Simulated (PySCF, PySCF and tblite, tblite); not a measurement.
# C9H12O: conformers and averaged spectra, part 3 of 4

PySCF and tblite. Atoms count from 0. Earlier steps stand in the parts before.

## (14) Shieldings, conformer 4: PBE0/pcSseg-1 in chloroform

The job: settings as JSON, then the geometry in Å.

```
{"job": {"xc": "PBE0", "basis": "pcSseg-1", "solvent": "chloroform", "kind": "nmr", "pop": false}, "charge": 0, "multiplicity": 1}
C     -3.806784     0.286462    -0.455600
C     -2.627652    -0.548296     0.014007
C     -1.419821     0.296515     0.354320
O     -0.389450    -0.557534     0.783282
C      0.800504    -0.031097     1.138067
C      1.098345     1.336245     1.109688
C      2.365986     1.773994     1.499723
C      3.338884     0.872033     1.916919
C      3.034568    -0.491967     1.942919
C      1.779537    -0.943015     1.558239
H     -4.672755    -0.347544    -0.696081
H     -3.557499     0.864181    -1.360010
H     -4.128365     1.004374     0.316727
H     -2.900392    -1.139535     0.903289
H     -2.333634    -1.275506    -0.760180
H     -1.094096     0.877011    -0.530571
H     -1.669924     1.026656     1.149478
H      0.354243     2.064734     0.786850
H      2.588030     2.843912     1.473442
H      4.326886     1.224708     2.219845
H      3.787403    -1.214347     2.267977
H      1.523258    -2.003963     1.571636
```

What it wrote:

```text
coarse grid: 18304 points
cycle   1  E = -424.7082599161  dE =  1.475e+00  |g| = 5.697e-01  |ddm| = 4.318e+00
cycle   2  E = -424.6851491617  dE =  2.311e-02  |g| = 6.920e-01  |ddm| = 1.136e+00
cycle   3  E = -424.7785110860  dE = -9.336e-02  |g| = 9.506e-02  |ddm| = 6.223e-01
cycle   4  E = -424.7800801185  dE = -1.569e-03  |g| = 3.574e-02  |ddm| = 9.188e-02
cycle   5  E = -424.7803585709  dE = -2.785e-04  |g| = 6.997e-03  |ddm| = 3.404e-02
cycle   6  E = -424.7803683280  dE = -9.757e-06  |g| = 2.823e-03  |ddm| = 8.635e-03
final grid: 176544 points
cycle   7  E = -424.8511739754  dE = -4.201e-05  |g| = 1.354e-02  |ddm| = 5.081e-02
cycle   8  E = -424.8511267588  dE =  4.722e-05  |g| = 2.068e-02  |ddm| = 2.572e-02
cycle   9  E = -424.8512120432  dE = -8.528e-05  |g| = 1.897e-03  |ddm| = 1.714e-02
cycle  10  E = -424.8512128919  dE = -8.487e-07  |g| = 2.320e-04  |ddm| = 2.071e-03
cycle  11  E = -424.8512129022  dE = -1.030e-08  |g| = 1.111e-04  |ddm| = 2.927e-04
cycle  12  E = -424.8512129051  dE = -2.945e-09  |g| = 3.944e-05  |ddm| = 1.217e-04
cycle  13  E = -424.8512129055  dE = -3.701e-10  |g| = 9.939e-06  |ddm| = 3.951e-05
converged SCF energy = -424.8512129055

GIAO shielding tensors (ppm)
atom      isotropic    diamagn.    paramagn.     s11        s22        s33       span
  0 C      174.034     244.078     -70.044    166.819    167.920    187.363     20.544
  1 C      158.929     247.005     -88.076    144.000    162.124    170.663     26.663
  2 C      114.912     250.233    -135.321     88.837    101.672    154.226     65.389
  3 O      205.608     403.463    -197.855    119.294    245.239    252.292    132.998
  4 C       20.372     251.924    -231.552    -64.627      9.570    116.172    180.799
  5 C       70.917     257.787    -186.870    -18.779     53.057    178.473    197.251
  6 C       48.876     252.767    -203.891    -62.552     34.869    174.312    236.863
  7 C       59.621     254.606    -194.985    -47.151     48.974    177.040    224.190
  8 C       49.109     253.191    -204.082    -61.214     34.366    174.176    235.390
  9 C       62.414     252.604    -190.190    -26.663     51.512    162.393    189.056
 10 H       29.946      24.971       4.974     25.267     27.303     37.267     12.001
 11 H       30.324      28.502       1.821     26.039     28.400     36.532     10.493
 12 H       30.311      27.117       3.194     26.043     28.384     36.507     10.464
 13 H       29.458      30.684      -1.226     24.588     29.325     34.462      9.873
 14 H       29.459      32.063      -2.604     24.622     29.304     34.450      9.828
 15 H       27.659      35.366      -7.707     23.183     28.783     31.011      7.828
 16 H       27.663      33.360      -5.697     23.212     28.726     31.053      7.841
 17 H       24.338      34.546     -10.208     19.498     23.773     29.743     10.245
 18 H       23.692      29.450      -5.758     20.105     24.151     26.820      6.715
 19 H       24.112      27.785      -3.673     20.781     25.249     26.306      5.525
 20 H       23.719      28.407      -4.688     20.213     24.491     26.454      6.241
 21 H       24.099      32.301      -8.202     19.952     23.962     28.383      8.431
```

Run time: 42 s. Hardware: 1 thread of Arm Neoverse V2, shared host; peak memory 1.3 GiB.

This run: HOMO -6.48 eV, LUMO -0.26 eV; dipole 1.79 D.

## (15) Single-point energy, conformer 4: CAM-B3LYP/def2-SVPD in chloroform

The job, as its differences from that of step 14:

```diff
@@ -1,2 +1,2 @@
-{"job": {"xc": "PBE0", "basis": "pcSseg-1", "solvent": "chloroform", "kind": "nmr", "pop": false}, "charge": 0, "multiplicity": 1}
+{"job": {"xc": "CAM-B3LYP", "basis": "def2-SVPD", "solvent": "chloroform", "kind": "sp"}, "charge": 0, "multiplicity": 1}
 C     -3.806784     0.286462    -0.455600
```

What it wrote:

```text
coarse grid: 18304 points
cycle   1  E = -424.7300007104  dE =  1.703e+00  |g| = 5.435e-01  |ddm| = 1.813e+01
cycle   2  E = -424.7339568535  dE = -3.956e-03  |g| = 5.832e-01  |ddm| = 2.983e+00
cycle   3  E = -424.7949102440  dE = -6.095e-02  |g| = 7.835e-02  |ddm| = 1.050e+00
cycle   4  E = -424.7958665322  dE = -9.563e-04  |g| = 3.749e-02  |ddm| = 3.958e-01
cycle   5  E = -424.7961918490  dE = -3.253e-04  |g| = 6.045e-03  |ddm| = 2.221e-01
cycle   6  E = -424.7961997819  dE = -7.933e-06  |g| = 2.254e-03  |ddm| = 2.635e-02
final grid: 176544 points
cycle   7  E = -424.8888067069  dE = -5.041e-05  |g| = 4.874e-03  |ddm| = 2.356e-01
cycle   8  E = -424.8888051324  dE =  1.574e-06  |g| = 5.684e-03  |ddm| = 2.987e-02
cycle   9  E = -424.8888125664  dE = -7.434e-06  |g| = 5.742e-04  |ddm| = 1.812e-02
cycle  10  E = -424.8888126327  dE = -6.629e-08  |g| = 2.105e-04  |ddm| = 2.149e-03
cycle  11  E = -424.8888126425  dE = -9.803e-09  |g| = 5.717e-05  |ddm| = 6.999e-04
cycle  12  E = -424.8888126433  dE = -8.106e-10  |g| = 1.525e-05  |ddm| = 2.347e-04
converged SCF energy = -424.8888126433
```

It took 39 s on 1 thread of Arm Neoverse V2, shared host; peak memory 1.5 GiB.

This run: HOMO -7.66 eV, LUMO 0.80 eV; dipole 1.72 D.

## (16) Couplings, conformer 1: B3LYP/pcSseg-1+pcJ-1

The job: settings as JSON, then the geometry in Å.

```
{"job": {"xc": "B3LYP", "basis": {"default": "pcSseg-1", "H": "pcJ-1"}, "nuclei": ["H", "F", "P", "Si", "B"], "kind": "j"}, "charge": 0, "multiplicity": 1}
C     -3.499194    -0.238379     0.075642
C     -2.096024    -0.193793     0.657208
C     -1.345304     1.062245     0.247921
O     -0.061386     1.147752     0.819522
C      0.970532     0.460613     0.284750
C      2.196566     0.582713     0.954424
C      3.324147    -0.072136     0.477954
C      3.254811    -0.860861    -0.672998
C      2.038033    -0.980139    -1.336758
C      0.895076    -0.328682    -0.869149
H     -3.480608    -0.242711    -1.026146
H     -4.094814     0.633817     0.391151
H     -4.037501    -1.140813     0.399337
H     -2.131322    -0.225637     1.758333
H     -1.525414    -1.083459     0.343932
H     -1.290024     1.151238    -0.853054
H     -1.882768     1.952308     0.610556
H      2.231725     1.205179     1.850248
H      4.271270     0.034447     1.012244
H      4.141912    -1.376914    -1.045419
H      1.965140    -1.593669    -2.238124
H     -0.044647    -0.445341    -1.410079
```

What it wrote:

```text
coarse grid: 18304 points
cycle   1  E = -425.1866528728  dE =  1.369e+00  |g| = 6.689e-01  |ddm| = 4.080e+00
cycle   2  E = -425.1276953263  dE =  5.896e-02  |g| = 8.809e-01  |ddm| = 1.395e+00
cycle   3  E = -425.2823491137  dE = -1.547e-01  |g| = 1.323e-01  |ddm| = 8.589e-01
cycle   4  E = -425.2854089376  dE = -3.060e-03  |g| = 4.562e-02  |ddm| = 1.299e-01
cycle   5  E = -425.2858502952  dE = -4.414e-04  |g| = 1.113e-02  |ddm| = 4.623e-02
cycle   6  E = -425.2858731361  dE = -2.284e-05  |g| = 5.972e-03  |ddm| = 1.619e-02
cycle   7  E = -425.2858827141  dE = -9.578e-06  |g| = 1.285e-03  |ddm| = 6.485e-03
final grid: 176544 points
cycle   8  E = -425.3782339225  dE = -6.378e-05  |g| = 7.767e-03  |ddm| = 3.955e-02
cycle   9  E = -425.3782228043  dE =  1.112e-05  |g| = 1.054e-02  |ddm| = 1.374e-02
cycle  10  E = -425.3782483004  dE = -2.550e-05  |g| = 1.578e-03  |ddm| = 8.435e-03
cycle  11  E = -425.3782487836  dE = -4.833e-07  |g| = 2.424e-04  |ddm| = 1.520e-03
cycle  12  E = -425.3782487948  dE = -1.115e-08  |g| = 6.822e-05  |ddm| = 2.472e-04
cycle  13  E = -425.3782487958  dE = -1.012e-09  |g| = 2.552e-05  |ddm| = 7.942e-05
cycle  14  E = -425.3782487960  dE = -1.553e-10  |g| = 3.473e-06  |ddm| = 2.293e-05
converged SCF energy = -425.3782487960

Indirect spin-spin couplings (Hz)
  i      j    bonds     total        FC       PSO       DSO        SD
 10 H   11 H    2    -13.692   -13.570     2.315    -2.438         -
 10 H   12 H    2    -14.817   -14.675     2.390    -2.532         -
 10 H   13 H    3     16.962    17.356     2.348    -2.742         -
 10 H   14 H    3      4.391     4.486     0.282    -0.376         -
 10 H   16 H    4     -0.347    -0.241     0.397    -0.502         -
 10 H   21 H    7      0.207     0.005    -1.112     1.314         -
 11 H   12 H    2    -14.778   -14.629     2.405    -2.555         -
 11 H   13 H    3      4.086     4.208     0.407    -0.529         -
 11 H   14 H    3     16.850    17.234     2.304    -2.688         -
 11 H   15 H    4     -0.287    -0.224     0.215    -0.278         -
 12 H   13 H    3      4.225     4.345     0.333    -0.453         -
 12 H   14 H    3      3.971     4.071     0.276    -0.377         -
 12 H   15 H    4     -0.683    -0.492     1.186    -1.377         -
 12 H   16 H    4     -0.712    -0.509     1.209    -1.413         -
 13 H   14 H    2    -14.705   -14.750     1.692    -1.647         -
 13 H   15 H    3     13.414    13.807     2.218    -2.612         -
 13 H   16 H    3      5.789     5.821     0.127    -0.160         -
 14 H   15 H    3      4.694     4.740     0.134    -0.179         -
 14 H   16 H    3     14.266    14.671     2.234    -2.640         -
 14 H   21 H    6      0.382    -0.085    -2.277     2.743         -
 15 H   16 H    2    -13.951   -13.914     1.513    -1.550         -
 15 H   17 H    5     -0.241    -0.049     0.978    -1.170         -
 15 H   18 H    6     -0.196    -0.020     0.771    -0.947         -
 15 H   19 H    7     -0.218    -0.069     0.610    -0.759         -
 15 H   21 H    5     -0.297    -0.879    -2.849     3.431         -
 16 H   19 H    7     -0.196    -0.023     0.796    -0.969         -
 16 H   21 H    5     -0.377    -0.232     0.847    -0.992         -
 17 H   18 H    3      9.278     9.497     0.108    -0.328         -
 17 H   19 H    4      0.683     0.998     1.458    -1.772         -
 17 H   20 H    5      0.193     0.517     1.472    -1.796         -
 17 H   21 H    4      2.389     2.708     1.553    -1.873         -
 18 H   19 H    3      8.054     8.281     0.202    -0.429         -
 18 H   20 H    4      1.222     1.540     1.501    -1.819         -
 18 H   21 H    5      0.190     0.512     1.417    -1.739         -
 19 H   20 H    3      8.249     8.488     0.172    -0.411         -
 19 H   21 H    4      0.502     0.801     1.380    -1.679         -
 20 H   21 H    3      9.336     9.514    -0.136    -0.041         -
```

It took 91 s on 1 thread of Arm Neoverse V2, shared host; peak memory 1.5 GiB.

Key values: HOMO -6.10 eV, LUMO -0.32 eV; dipole 1.53 D.

## (17) Couplings, conformer 2: B3LYP/pcSseg-1+pcJ-1

The job: settings as JSON, then the geometry in Å.

```
{"job": {"xc": "B3LYP", "basis": {"default": "pcSseg-1", "H": "pcJ-1"}, "nuclei": ["H", "F", "P", "Si", "B"], "kind": "j"}, "charge": 0, "multiplicity": 1}
C      3.400789    -1.041329     0.170363
C      2.586895    -0.282069     1.205558
C      1.463029     0.533301     0.604535
O      0.568887    -0.346772    -0.034636
C     -0.511103     0.152741    -0.668511
C     -0.826931     1.514858    -0.734428
C     -1.976100     1.923593    -1.414765
C     -2.812990     0.998053    -2.029336
C     -2.490551    -0.359926    -1.960820
C     -1.352295    -0.782568    -1.288437
H      3.883515    -0.351390    -0.540340
H      2.756490    -1.719485    -0.407827
H      4.191698    -1.641689     0.643557
H      2.152795    -0.983071     1.938048
H      3.232061     0.406448     1.777022
H      0.935434     1.107114     1.389341
H      1.864321     1.261780    -0.126913
H     -0.188993     2.261809    -0.261508
H     -2.214156     2.989578    -1.458721
H     -3.709357     1.328168    -2.558105
H     -3.136478    -1.100424    -2.438740
H     -1.084017    -1.839073    -1.224360
```

What it wrote:

```text
coarse grid: 18304 points
cycle   1  E = -425.1879087484  dE =  1.375e+00  |g| = 6.768e-01  |ddm| = 4.072e+00
cycle   2  E = -425.1115461142  dE =  7.636e-02  |g| = 9.313e-01  |ddm| = 1.517e+00
cycle   3  E = -425.2857449887  dE = -1.742e-01  |g| = 1.398e-01  |ddm| = 9.823e-01
cycle   4  E = -425.2892328425  dE = -3.488e-03  |g| = 4.721e-02  |ddm| = 1.412e-01
cycle   5  E = -425.2896929345  dE = -4.601e-04  |g| = 1.330e-02  |ddm| = 4.702e-02
cycle   6  E = -425.2897275448  dE = -3.461e-05  |g| = 6.554e-03  |ddm| = 1.862e-02
cycle   7  E = -425.2897392358  dE = -1.169e-05  |g| = 1.339e-03  |ddm| = 7.202e-03
cycle   8  E = -425.2897396961  dE = -4.603e-07  |g| = 2.181e-04  |ddm| = 1.244e-03
final grid: 176544 points
cycle   9  E = -425.3810542561  dE = -5.720e-05  |g| = 7.776e-03  |ddm| = 3.800e-02
cycle  10  E = -425.3810430209  dE =  1.124e-05  |g| = 1.076e-02  |ddm| = 1.323e-02
cycle  11  E = -425.3810678597  dE = -2.484e-05  |g| = 1.745e-03  |ddm| = 8.424e-03
cycle  12  E = -425.3810685108  dE = -6.510e-07  |g| = 2.673e-04  |ddm| = 2.034e-03
cycle  13  E = -425.3810685229  dE = -1.214e-08  |g| = 1.586e-04  |ddm| = 3.873e-04
cycle  14  E = -425.3810685294  dE = -6.520e-09  |g| = 3.983e-05  |ddm| = 1.636e-04
cycle  15  E = -425.3810685298  dE = -3.703e-10  |g| = 1.075e-05  |ddm| = 4.088e-05
converged SCF energy = -425.3810685298

Indirect spin-spin couplings (Hz)
  i      j    bonds     total        FC       PSO       DSO        SD
 10 H   11 H    2    -14.039   -13.939     2.203    -2.303         -
 10 H   12 H    2    -14.299   -14.161     2.382    -2.520         -
 10 H   13 H    3     15.974    16.373     2.357    -2.755         -
 10 H   14 H    3      4.340     4.457     0.381    -0.499         -
 10 H   15 H    4     -0.523    -0.300     1.186    -1.409         -
 11 H   12 H    2    -14.247   -14.116     2.352    -2.483         -
 11 H   13 H    3      3.962     4.066     0.323    -0.427         -
 11 H   14 H    3     16.744    17.147     2.354    -2.758         -
 11 H   15 H    4     -0.892    -0.619     1.376    -1.648         -
 11 H   16 H    4     -0.390    -0.277     0.264    -0.377         -
 12 H   13 H    3      3.781     3.883     0.317    -0.419         -
 12 H   14 H    3      3.840     3.981     0.440    -0.581         -
 12 H   15 H    4      1.295     1.499     1.411    -1.615         -
 12 H   16 H    4     -0.504    -0.299     1.206    -1.411         -
 13 H   14 H    2    -15.647   -15.622     1.946    -1.972         -
 13 H   15 H    3      4.086     4.125     0.084    -0.123         -
 13 H   16 H    3     13.903    14.311     2.254    -2.662         -
 14 H   15 H    3      2.873     2.879    -0.039     0.033         -
 14 H   16 H    3      2.097     2.130     0.182    -0.215         -
 14 H   17 H    6      0.202     0.202     0.108    -0.108         -
 15 H   16 H    2    -10.143   -10.144     1.539    -1.537         -
 15 H   19 H    7     -0.274    -0.123     0.614    -0.764         -
 15 H   20 H    6     -0.186    -0.014     0.752    -0.925         -
 15 H   21 H    5     -0.248    -0.065     0.906    -1.089         -
 16 H   19 H    7     -0.266    -0.117     0.603    -0.752         -
 16 H   20 H    6     -0.185    -0.014     0.744    -0.915         -
 16 H   21 H    5     -0.244    -0.063     0.894    -1.075         -
 17 H   18 H    3      9.262     9.452    -0.072    -0.118         -
 17 H   19 H    4      0.515     0.821     1.406    -1.712         -
 17 H   20 H    5      0.179     0.504     1.435    -1.761         -
 17 H   21 H    4      2.366     2.689     1.567    -1.890         -
 18 H   19 H    3      8.281     8.522     0.177    -0.418         -
 18 H   20 H    4      1.210     1.529     1.503    -1.823         -
 18 H   21 H    5      0.206     0.530     1.469    -1.793         -
 19 H   20 H    3      8.055     8.281     0.202    -0.428         -
 19 H   21 H    4      0.679     0.993     1.454    -1.768         -
 20 H   21 H    3      9.293     9.513     0.101    -0.321         -
```

It took 93 s on 1 thread of Arm Neoverse V2, shared host; peak memory 1.5 GiB.

This run: HOMO -6.16 eV, LUMO -0.33 eV; dipole 1.33 D.

## (18) Couplings, conformer 3: B3LYP/pcSseg-1+pcJ-1

The job: settings as JSON, then the geometry in Å.

```
{"job": {"xc": "B3LYP", "basis": {"default": "pcSseg-1", "H": "pcJ-1"}, "nuclei": ["H", "F", "P", "Si", "B"], "kind": "j"}, "charge": 0, "multiplicity": 1}
C      2.985932     0.063284     0.900895
C      2.179455     0.415465    -0.338177
C      1.323880    -0.737589    -0.837867
O      0.422166    -1.216399     0.135103
C     -0.711330    -0.534838     0.407806
C     -1.167086     0.579852    -0.305677
C     -2.369736     1.188942     0.057773
C     -3.125396     0.708151     1.121860
C     -2.666010    -0.404752     1.829979
C     -1.472316    -1.021624     1.479991
H      3.575224     0.923083     1.253162
H      3.684975    -0.764379     0.700235
H      2.324014    -0.253285     1.720680
H      1.537623     1.287749    -0.131980
H      2.848525     0.715242    -1.163243
H      0.787708    -0.466382    -1.764037
H      1.963667    -1.601132    -1.076669
H     -0.597428     0.981731    -1.143527
H     -2.713719     2.058246    -0.507447
H     -4.063103     1.193688     1.399709
H     -3.246303    -0.797682     2.668156
H     -1.098682    -1.893425     2.020076
```

What it wrote:

```text
coarse grid: 18304 points
cycle   1  E = -425.1841737819  dE =  1.371e+00  |g| = 6.767e-01  |ddm| = 4.077e+00
cycle   2  E = -425.1148111214  dE =  6.936e-02  |g| = 9.135e-01  |ddm| = 1.413e+00
cycle   3  E = -425.2819604861  dE = -1.671e-01  |g| = 1.380e-01  |ddm| = 8.899e-01
cycle   4  E = -425.2852873774  dE = -3.327e-03  |g| = 4.818e-02  |ddm| = 1.392e-01
cycle   5  E = -425.2857733290  dE = -4.860e-04  |g| = 1.251e-02  |ddm| = 4.880e-02
cycle   6  E = -425.2858013337  dE = -2.800e-05  |g| = 6.883e-03  |ddm| = 1.804e-02
cycle   7  E = -425.2858142708  dE = -1.294e-05  |g| = 1.240e-03  |ddm| = 7.442e-03
cycle   8  E = -425.2858146621  dE = -3.913e-07  |g| = 2.231e-04  |ddm| = 1.179e-03
final grid: 176544 points
cycle   9  E = -425.3785270411  dE = -6.420e-05  |g| = 7.831e-03  |ddm| = 4.496e-02
cycle  10  E = -425.3785161256  dE =  1.092e-05  |g| = 1.067e-02  |ddm| = 1.371e-02
cycle  11  E = -425.3785412673  dE = -2.514e-05  |g| = 1.774e-03  |ddm| = 8.648e-03
cycle  12  E = -425.3785418969  dE = -6.296e-07  |g| = 3.169e-04  |ddm| = 1.982e-03
cycle  13  E = -425.3785419152  dE = -1.829e-08  |g| = 1.596e-04  |ddm| = 4.575e-04
cycle  14  E = -425.3785419216  dE = -6.402e-09  |g| = 4.705e-05  |ddm| = 1.738e-04
cycle  15  E = -425.3785419221  dE = -5.374e-10  |g| = 1.170e-05  |ddm| = 4.703e-05
converged SCF energy = -425.3785419221

Indirect spin-spin couplings (Hz)
  i      j    bonds     total        FC       PSO       DSO        SD
 10 H   11 H    2    -14.123   -13.985     2.366    -2.504         -
 10 H   12 H    2    -14.371   -14.249     2.285    -2.407         -
 10 H   13 H    3      3.910     3.989     0.168    -0.247         -
 10 H   14 H    3      3.788     3.923     0.413    -0.549         -
 10 H   15 H    4      1.544     1.749     1.405    -1.610         -
 10 H   16 H    4     -0.522    -0.311     1.243    -1.454         -
 11 H   12 H    2    -14.179   -14.088     2.159    -2.251         -
 11 H   13 H    3     15.937    16.323     2.272    -2.658         -
 11 H   14 H    3      4.467     4.579     0.356    -0.469         -
 11 H   15 H    4     -0.476    -0.250     1.173    -1.399         -
 12 H   13 H    3      3.918     4.004     0.197    -0.282         -
 12 H   14 H    3     16.862    17.256     2.309    -2.703         -
 12 H   15 H    4     -0.860    -0.592     1.350    -1.618         -
 12 H   16 H    4     -0.411    -0.283     0.319    -0.447         -
 13 H   14 H    2    -15.900   -15.926     1.793    -1.768         -
 13 H   15 H    3      4.114     4.143     0.013    -0.043         -
 13 H   16 H    3     14.583    14.991     2.223    -2.631         -
 13 H   17 H    6      0.418    -0.049    -2.272     2.739         -
 14 H   15 H    3      2.319     2.303    -0.028     0.045         -
 14 H   16 H    3      2.420     2.452     0.196    -0.228         -
 14 H   17 H    6      0.284     0.223    -0.299     0.360         -
 15 H   16 H    2    -14.173   -14.110     1.603    -1.666         -
 15 H   17 H    5     -0.295    -0.865    -2.832     3.403         -
 15 H   19 H    7     -0.233    -0.080     0.627    -0.780         -
 15 H   20 H    6     -0.193    -0.013     0.794    -0.974         -
 15 H   21 H    5     -0.259    -0.061     1.016    -1.214         -
 16 H   17 H    5     -0.360    -0.217     0.842    -0.985         -
 16 H   19 H    7     -0.184    -0.010     0.806    -0.980         -
 17 H   18 H    3      9.328     9.508    -0.127    -0.053         -
 17 H   19 H    4      0.501     0.800     1.385    -1.684         -
 17 H   20 H    5      0.191     0.513     1.421    -1.743         -
 17 H   21 H    4      2.376     2.695     1.555    -1.874         -
 18 H   19 H    3      8.255     8.493     0.171    -0.409         -
 18 H   20 H    4      1.223     1.541     1.500    -1.819         -
 18 H   21 H    5      0.192     0.515     1.468    -1.791         -
 19 H   20 H    3      8.066     8.293     0.198    -0.425         -
 19 H   21 H    4      0.679     0.992     1.451    -1.764         -
 20 H   21 H    3      9.267     9.484     0.096    -0.314         -
```

It took 94 s on 1 thread of Arm Neoverse V2, shared host; peak memory 1.5 GiB.

Key values: HOMO -6.12 eV, LUMO -0.34 eV; dipole 1.44 D.

(Continued in part 4 of 4.)
